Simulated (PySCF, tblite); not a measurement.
**C₄H₁₁BCl₂Ge: geometry, infrared bands and NMR shifts**

What infrared bands and NMR shifts should C₄H₁₁BCl₂Ge (`C[C](C)(C)[GeH2][B](Cl)Cl`) show?

Programs: tblite 0.8.0 and PySCF 2.14.0, with density-fitted response routines of our own. Each step states its level of theory. These are calculated values for one molecule in the gas phase, unless marked as measured. Atoms count from 0, in the outputs and in this text.

**1. Starting geometry**

19 atoms, charge 0, multiplicity 1; geometry from: force field or distance geometry start.

Bonds of the start (Å): C0–C1 1.53, C1–C2 1.49, C1–C3 1.50, C1–Ge4 1.94, Ge4–B5 2.04, B5–Cl6 1.86, B5–Cl7 1.86, C0–H8 1.11, C0–H9 1.12, C0–H10 1.10, C2–H11 1.10, C2–H12 1.09, C2–H13 1.13, C3–H14 1.11, C3–H15 1.13, C3–H16 1.11, Ge4–H17 1.54, Ge4–H18 1.55.

**2. Optimising the geometry with GFN2-xTB**

What the job is given:

```
{"job": {"kind": "relax", "xc": "GFN2-xTB", "basis": "xTB"}, "charge": 0, "multiplicity": 1}
C     -0.944400    -1.528200     0.232300
C     -0.498400    -0.072100     0.108100
C     -0.746400     0.403300    -1.287200
C     -1.387600     0.725200     1.023100
Ge     1.370300    -0.028000     0.624000
B      2.571000     0.543400    -0.917100
Cl     3.928300    -0.584200    -1.492500
Cl     2.993800     2.357700    -0.944600
H     -0.147900    -2.092100     0.763900
H     -1.868800    -1.564100     0.857700
H     -1.085800    -1.899800    -0.792700
H     -0.580100    -0.442200    -1.965900
H     -0.136400     1.269300    -1.563600
H     -1.835500     0.684200    -1.321100
H     -0.851600     1.209900     1.870700
H     -2.163300     0.047200     1.487500
H     -1.968400     1.495700     0.475700
H      1.521600     0.943400     1.809100
H      1.819700    -1.459200     1.025200
```

Launch:

```sh
$ OMP_NUM_THREADS=1 python probes_run.py task.json out
```

The driver reads the jobs from task.json and runs them one after another.

The program printed:

```text
step      E/eV     max force
  0    -719.21182    2.699
  1    -719.62643    2.074
  2    -719.98013    1.072
  3    -720.05567    0.978
  4    -720.19198    0.657
  5    -720.23447    0.588
  6    -720.28621    0.468
  7    -720.30470    0.393
  8    -720.31907    0.291
  9    -720.32913    0.202
 10    -720.33965    0.254
 11    -720.34915    0.272
 12    -720.35755    0.252
 13    -720.36423    0.194
 14    -720.36978    0.166
 15    -720.37515    0.193
 16    -720.38139    0.220
 17    -720.38900    0.257
 18    -720.39771    0.270
 19    -720.40619    0.266
 20    -720.41474    0.316
 21    -720.42456    0.402
 22    -720.43501    0.447
 23    -720.44466    0.393
 24    -720.45193    0.241
 25    -720.45648    0.150
 26    -720.46071    0.193
 27    -720.46663    0.254
 28    -720.47332    0.269
 29    -720.47862    0.204
 30    -720.48200    0.314
 31    -720.48822    0.259
 32    -720.49595    0.211
 33    -720.50578    0.234
 34    -720.51769    0.322
 35    -720.52943    0.287
 36    -720.53937    0.226
 37    -720.54537    0.351
 38    -720.55346    0.365
 39    -720.56100    0.268
 40    -720.57403    0.256
 41    -720.57856    0.185
 42    -720.58427    0.176
 43    -720.59230    0.187
 44    -720.59687    0.213
 45    -720.60509    0.207
 46    -720.61143    0.201
 47    -720.61706    0.219
 48    -720.62231    0.170
 49    -720.62688    0.165
 50    -720.63187    0.161
 51    -720.63676    0.223
 52    -720.64209    0.196
 53    -720.64616    0.166
 54    -720.64998    0.171
 55    -720.65408    0.211
 56    -720.65930    0.267
 57    -720.66497    0.188
 58    -720.66991    0.169
 59    -720.67339    0.134
 60    -720.67760    0.173
 61    -720.68265    0.220
 62    -720.68893    0.226
 63    -720.69408    0.225
 64    -720.69841    0.155
 65    -720.70138    0.142
 66    -720.70578    0.159
 67    -720.71018    0.221
 68    -720.71705    0.249
 69    -720.72401    0.228
 70    -720.73178    0.161
 71    -720.73744    0.275
 72    -720.73879    0.319
 73    -720.74556    0.136
 74    -720.74821    0.119
 75    -720.75089    0.085
 76    -720.75278    0.101
 77    -720.75514    0.109
 78    -720.75752    0.101
 79    -720.76048    0.112
 80    -720.76371    0.108
 81    -720.76639    0.157
 82    -720.76694    0.146
 83    -720.76954    0.129
 84    -720.77063    0.120
 85    -720.77261    0.072
 86    -720.77361    0.056
 87    -720.77452    0.044
 88    -720.77493    0.048
 89    -720.77529    0.044
 90    -720.77555    0.037
 91    -720.77580    0.032
 92    -720.77605    0.038
 93    -720.77634    0.040
 94    -720.77664    0.030
 95    -720.77683    0.025
 96    -720.77693    0.026
 97    -720.77700    0.026
 98    -720.77709    0.023
 99    -720.77722    0.021
100    -720.77734    0.020
101    -720.77741    0.016
102    -720.77746    0.015
103    -720.77750    0.015
104    -720.77753    0.016
105    -720.77756    0.013
106    -720.77759    0.013
107    -720.77762    0.012
108    -720.77767    0.015
109    -720.77773    0.018
110    -720.77780    0.021
111    -720.77788    0.022
112    -720.77795    0.021
113    -720.77800    0.017
114    -720.77805    0.013
115    -720.77809    0.013
116    -720.77814    0.017
117    -720.77818    0.017
118    -720.77822    0.012
119    -720.77824    0.012
120    -720.77827    0.014
121    -720.77832    0.023
122    -720.77839    0.028
123    -720.77847    0.023
124    -720.77854    0.018
125    -720.77860    0.019
126    -720.77866    0.025
127    -720.77873    0.028
128    -720.77882    0.020
129    -720.77889    0.020
130    -720.77897    0.026
131    -720.77908    0.040
132    -720.77925    0.051
133    -720.77948    0.045
134    -720.77971    0.036
135    -720.77992    0.035
136    -720.78011    0.034
137    -720.78036    0.045
138    -720.78066    0.038
139    -720.78091    0.041
140    -720.78109    0.029
141    -720.78118    0.063
142    -720.78151    0.045
143    -720.78195    0.050
144    -720.78266    0.079
145    -720.78354    0.103
146    -720.78456    0.095
147    -720.78562    0.077
148    -720.78661    0.060
149    -720.78589    0.154
150    -720.78798    0.058
151    -720.78857    0.051
152    -720.79021    0.054
153    -720.79066    0.041
154    -720.79142    0.054
155    -720.79254    0.074
156    -720.79333    0.073
157    -720.79391    0.064
158    -720.79476    0.048
159    -720.79525    0.063
160    -720.79562    0.082
161    -720.79615    0.067
162    -720.79665    0.038
163    -720.79723    0.044
164    -720.79772    0.055
165    -720.79865    0.068
166    -720.79971    0.072
167    -720.80082    0.071
168    -720.80174    0.117
169    -720.80265    0.075
170    -720.80352    0.061
171    -720.80477    0.050
172    -720.80564    0.068
173    -720.80734    0.114
174    -720.80893    0.100
175    -720.81040    0.100
176    -720.81164    0.089
177    -720.81269    0.072
178    -720.81381    0.086
179    -720.81474    0.077
180    -720.81568    0.047
181    -720.81632    0.047
182    -720.81679    0.056
183    -720.81715    0.039
184    -720.81747    0.033
185    -720.81782    0.030
186    -720.81816    0.032
187    -720.81845    0.044
188    -720.81872    0.037
189    -720.81900    0.031
190    -720.81920    0.033
191    -720.81937    0.034
192    -720.81950    0.024
193    -720.81959    0.022
194    -720.81965    0.019
195    -720.81973    0.020
196    -720.81979    0.017
197    -720.81983    0.012
198    -720.81986    0.012
199    -720.81989    0.013
200    -720.81992    0.013
201    -720.81996    0.015
202    -720.82001    0.019
203    -720.82008    0.022
204    -720.82016    0.022
205    -720.82026    0.021
206    -720.82037    0.020
207    -720.82048    0.027
208    -720.82058    0.027
209    -720.82068    0.022
210    -720.82078    0.019
211    -720.82091    0.029
212    -720.82113    0.047
213    -720.82153    0.062
214    -720.82214    0.066
215    -720.82288    0.068
216    -720.82339    0.119
217    -720.82378    0.096
218    -720.82446    0.061
219    -720.82487    0.079
220    -720.82545    0.105
221    -720.82596    0.095
222    -720.82644    0.087
223    -720.82685    0.048
224    -720.82710    0.066
225    -720.82732    0.050
226    -720.82754    0.051
227    -720.82771    0.046
228    -720.82792    0.047
229    -720.82809    0.037
230    -720.82826    0.032
231    -720.82842    0.024
232    -720.82861    0.035
233    -720.82887    0.045
234    -720.82915    0.039
235    -720.82950    0.033
236    -720.82970    0.028
237    -720.82993    0.028
238    -720.83018    0.041
239    -720.83050    0.039
240    -720.83067    0.081
241    -720.83099    0.031
242    -720.83116    0.027
243    -720.83140    0.031
244    -720.83155    0.023
245    -720.83166    0.024
246    -720.83174    0.019
247    -720.83180    0.017
248    -720.83184    0.023
249    -720.83187    0.017
250    -720.83190    0.007
```

Along the way: (not every step is listed)

| step | energy from step 0 (eV) | largest force (eV/Å) |
| --- | --- | --- |
| 0 | 0.0000 | 2.6994 |
| 1 | -0.4146 | 2.0743 |
| 2 | -0.7683 | 1.0724 |
| 3 | -0.8438 | 0.9775 |
| 4 | -0.9802 | 0.6570 |
| 5 | -1.0226 | 0.5884 |
| 6 | -1.0744 | 0.4684 |
| 7 | -1.0929 | 0.3930 |
| 8 | -1.1073 | 0.2906 |
| 31 | -1.2764 | 0.2591 |
| 54 | -1.4382 | 0.1709 |
| 77 | -1.5433 | 0.1090 |
| 100 | -1.5655 | 0.0195 |
| 123 | -1.5666 | 0.0226 |
| 146 | -1.5727 | 0.0952 |
| 169 | -1.5908 | 0.0751 |
| 192 | -1.6077 | 0.0237 |
| 215 | -1.6111 | 0.0682 |
| 238 | -1.6184 | 0.0413 |
| 245 | -1.6198 | 0.0236 |
| 246 | -1.6199 | 0.0192 |
| 247 | -1.6200 | 0.0170 |
| 248 | -1.6200 | 0.0232 |
| 249 | -1.6200 | 0.0172 |
| 250 | -1.6201 | 0.0071 |

Close pairs (by a distance rule), those that changed most:

| bond | before (Å) | after (Å) | change (Å) |
| --- | --- | --- | --- |
| B5–Cl7 | 1.863 | 1.709 | -0.154 |
| B5–Cl6 | 1.856 | 1.709 | -0.147 |
| C1–Ge4 | 1.939 | 2.026 | +0.087 |
| Ge4–H18 | 1.553 | 1.504 | -0.049 |
| C3–H15 | 1.130 | 1.090 | -0.040 |
| Ge4–H17 | 1.540 | 1.504 | -0.036 |
| C2–H13 | 1.125 | 1.090 | -0.035 |
| C1–C2 | 1.495 | 1.525 | +0.030 |

The next job starts from the end point, and lists it.

**3. Vibrational analysis with GFN2-xTB**

What the job is given:

```
{"job": {"kind": "ir", "xc": "GFN2-xTB", "basis": "xTB"}, "charge": 0, "multiplicity": 1}
C     -0.641464    -1.492810    -0.127379
C     -0.527574     0.000271     0.158561
C     -0.902594     0.797458    -1.085640
C     -1.454933     0.375902     1.307820
Ge     1.389354     0.427026     0.655401
B      2.680654    -0.014050    -0.843003
Cl     3.312587    -1.592867    -1.015739
Cl     3.074590     1.153507    -2.027002
H     -0.354395    -2.071588     0.749347
H     -1.666052    -1.754838    -0.390861
H      0.006089    -1.780617    -0.955265
H     -0.263374     0.529185    -1.926764
H     -0.796528     1.865774    -0.900981
H     -1.936455     0.600756    -1.368598
H     -1.194329    -0.179604     2.206424
H     -2.489833     0.150342     1.051626
H     -1.379159     1.438631     1.529208
H      1.438032     1.877215     1.051181
H      1.695581    -0.320443     1.924203
```

The program printed:

```text
mode    cm-1     km/mol
  1      11.6      0.04
  2      29.6      0.03
  3      53.5      0.35
  4     114.7      1.58
  5     179.1      2.74
  6     201.8      0.16
  7     212.2      0.11
  8     229.5      5.90
  9     258.1      0.41
 10     263.9      0.04
 11     282.1      3.05
 12     340.2      1.00
 13     354.5      0.27
 14     361.6      5.70
 15     393.3      2.62
 16     415.4     34.24
 17     529.4      1.24
 18     632.8      0.92
 19     658.8    193.40
 20     759.6     55.00
 21     781.6     57.73
 22     854.5    151.79
 23     860.4     26.31
 24     962.4      0.07
 25     969.1      0.34
 26     969.4      0.11
 27    1030.4      3.35
 28    1031.9      2.16
 29    1191.6     50.01
 30    1231.4      3.95
 31    1232.6      1.45
 32    1404.8      6.10
 33    1406.5      5.24
 34    1425.7      2.46
 35    1486.1      0.37
 36    1486.4      1.51
 37    1487.7      0.38
 38    1502.2      5.40
 39    1503.4      4.56
 40    1504.5      5.91
 41    1959.2    279.15
 42    2018.4    472.77
 43    2994.6      6.90
 44    2996.4     19.33
 45    2999.1      1.47
 46    3003.2    130.43
 47    3005.8     83.94
 48    3009.9     17.75
 49    3012.0      6.53
 50    3019.3     60.84
 51    3023.7     23.42
```

Which atoms move in the most intense modes:

| cm⁻¹ | km/mol | atoms |
| --- | --- | --- |
| 659 | 193.4 | H17 46 %, H18 45 % |
| 782 | 57.7 | B5 84 % |
| 854 | 151.8 | H17 43 %, H18 43 % |
| 1959 | 279.1 | H18 50 %, H17 49 % |
| 2018 | 472.8 | H17 50 %, H18 48 % |
| 3003 | 130.4 | H15 50 %, H10 24 %, H11 11 % |
| 3006 | 83.9 | H12 26 %, H9 23 %, H8 14 %, H10 11 % |
| 3019 | 60.8 | H16 47 %, H14 32 % |

**4. Nuclear shieldings: PBE0/pcSseg-1**

Same as in step 3 but for these lines:

```diff
@@ -1,2 +1,2 @@
-{"job": {"kind": "ir", "xc": "GFN2-xTB", "basis": "xTB"}, "charge": 0, "multiplicity": 1}
+{"job": {"kind": "nmr", "xc": "PBE0", "basis": "pcSseg-1"}, "charge": 0, "multiplicity": 1}
 C     -0.641464    -1.492810    -0.127379
```

Level: GIAO PBE0/pcSseg-1 NMR shielding, non-relativistic, gas phase.

The program printed:

```text
coarse grid: 73144 points
cycle   1  E = -3180.2100406313  dE =  1.079e-01  |g| = 9.265e-01  |ddm| = 3.907e+00
cycle   2  E = -3180.1586790980  dE =  5.136e-02  |g| = 9.891e-01  |ddm| = 1.153e+00
cycle   3  E = -3180.2927454583  dE = -1.341e-01  |g| = 1.433e-01  |ddm| = 7.982e-01
cycle   4  E = -3180.2974441696  dE = -4.699e-03  |g| = 5.726e-02  |ddm| = 1.853e-01
cycle   5  E = -3180.2982048521  dE = -7.607e-04  |g| = 7.341e-03  |ddm| = 5.275e-02
cycle   6  E = -3180.2982172489  dE = -1.240e-05  |g| = 1.761e-03  |ddm| = 1.190e-02
cycle   7  E = -3180.2982179519  dE = -7.030e-07  |g| = 7.143e-04  |ddm| = 2.627e-03
final grid: 151664 points
cycle   8  E = -3180.2982873675  dE = -1.093e-08  |g| = 9.841e-04  |ddm| = 2.926e-03
cycle   9  E = -3180.2982871200  dE =  2.476e-07  |g| = 1.374e-03  |ddm| = 2.316e-03
cycle  10  E = -3180.2982876254  dE = -5.054e-07  |g| = 8.320e-05  |ddm| = 1.366e-03
cycle  11  E = -3180.2982876269  dE = -1.527e-09  |g| = 1.134e-05  |ddm| = 7.287e-05
cycle  12  E = -3180.2982876269  dE = -3.183e-11  |g| = 5.741e-06  |ddm| = 1.659e-05
converged SCF energy = -3180.2982876269

GIAO shielding tensors (ppm)
atom      isotropic    diamagn.    paramagn.     s11        s22        s33       span
  0 C      154.669     247.896     -93.227    139.242    141.858    182.906     43.663
  1 C      153.074     245.048     -91.974    143.459    150.250    165.513     22.054
  2 C      154.466     247.946     -93.481    138.641    141.984    182.773     44.132
  3 C      154.267     247.279     -93.012    135.547    141.652    185.602     50.055
  4 Ge    1513.182    2756.831   -1243.649   1465.828   1472.742   1600.975    135.146
  5 B       24.156     193.795    -169.639    -49.298     25.516     96.250    145.548
  6 Cl     549.766    1147.620    -597.854    158.947    601.266    889.086    730.139
  7 Cl     547.798    1147.540    -599.742    155.978    600.828    886.587    730.609
  8 H       30.170      31.451      -1.281     26.192     28.211     36.107      9.915
  9 H       30.742      31.223      -0.481     26.944     27.905     37.378     10.434
 10 H       30.337      31.585      -1.247     25.019     30.412     35.581     10.562
 11 H       30.414      31.595      -1.181     25.231     30.442     35.570     10.339
 12 H       30.154      31.462      -1.308     26.120     28.290     36.052      9.933
 13 H       30.746      31.241      -0.495     26.949     27.898     37.391     10.442
 14 H       30.354      31.010      -0.656     25.766     28.536     36.761     10.995
 15 H       30.807      30.755       0.052     27.214     27.606     37.601     10.387
 16 H       30.354      31.010      -0.656     25.732     28.569     36.759     11.027
 17 H       28.082      30.922      -2.839     21.920     23.533     38.794     16.873
 18 H       28.072      30.882      -2.809     22.031     23.410     38.775     16.743
```

It took 1.7 min on 1 thread of Arm Neoverse N1, shared host; peak memory 0.99 GiB.

Shifts follow as δ = σ(reference) − σ, with reference shieldings (ppm) from runs at the same level and on the same kind of geometry: ¹H TMS 31.72, ¹³C TMS 186.9, ¹¹B BF3·OEt2 100.1, ⁷³Ge GeMe4 1331, ³⁵Cl HCl 950. The references are single molecules in the gas phase. Atoms listed in one row are averaged.

| atoms | environment | σ (ppm) | δ (ppm) |
| --- | --- | --- | --- |
| C1 | fully substituted sp3 carbon bonded to Ge | 153.1 | 33.9 |
| C0, C2, C3 | methyl carbon | 154.5 | 32.5 |
| H17, H18 | hydrogen on a germanium bonded to C, B | 28.08 | 3.64 |
| H8, H9, H10, H11, H12 and 4 more | hydrogen on a methyl carbon | 30.45 | 1.26 |
| Ge4 | germanium bonded to C, B, 2 H | 1513 | -182 |
| B5 | boron bonded to 2 Cl, Ge | 24.2 | 75.9 |
| Cl6, Cl7 | chlorine bonded to B | 549 | 401 |

The run also stored atomic charges by several schemes (e):

| atoms | Mulliken | IAO | Hirshfeld | ESP fit |
| --- | --- | --- | --- | --- |
| C0, C2, C3 | -0.15 | -0.41 | -0.12 | -0.55 |
| C1 | -0.80 | -0.12 | -0.03 | 0.51 |
| Ge4 | 0.29 | 0.44 | 0.23 | 0.12 |
| B5 | 0.19 | -0.11 | 0.08 | 0.17 |
| Cl6, Cl7 | -0.14 | -0.01 | -0.04 | -0.09 |

Mayer bond orders: C0–C1 0.99, C1–C2 0.99, C1–C3 1.00, C1–Ge4 0.87, Ge4–B5 0.91, B5–Cl6 1.18, B5–Cl7 1.18.

**5. Summary of results**

```
                                                                quantity                  value
                               strongest single infrared mode (GFN2-xTB)  2018 cm⁻¹, 473 km/mol
                                            zero-point energy (GFN2-xTB)          88.1 kcal/mol
 ¹³C shifts against TMS (PBE0/pcSseg-1, means over atoms taken as alike)         33.9, 32.5 ppm
  ¹H shifts against TMS (PBE0/pcSseg-1, means over atoms taken as alike)         3.64, 1.26 ppm
                               ⁷³Ge shifts against GeMe4 (PBE0/pcSseg-1)               -182 ppm
                             ¹¹B shifts against BF3·OEt2 (PBE0/pcSseg-1)               75.9 ppm
³⁵Cl shifts against HCl (PBE0/pcSseg-1, means over atoms taken as alike)                401 ppm
```

In words: Over 250 steps the energy fell by 1.620 eV; of the close pairs, B5–Cl7 changed most, 1.863 to 1.709 Å. All 51 modes are real, so the xTB geometry is a minimum. The strongest single mode, at 2018 cm⁻¹, moves mainly H17 and H18. GFN2-xTB is a fitted tight-binding method: band positions and strengths are rough. Its intensities can rank the bands wrongly. At PBE0/pcSseg-1: Shielding is most anisotropic at Cl6, Cl7 (span 730 ppm, paramagnetic term -599 ppm). Spin-orbit coupling is left out, which matters for shieldings and couplings at and beside the heavy atoms.
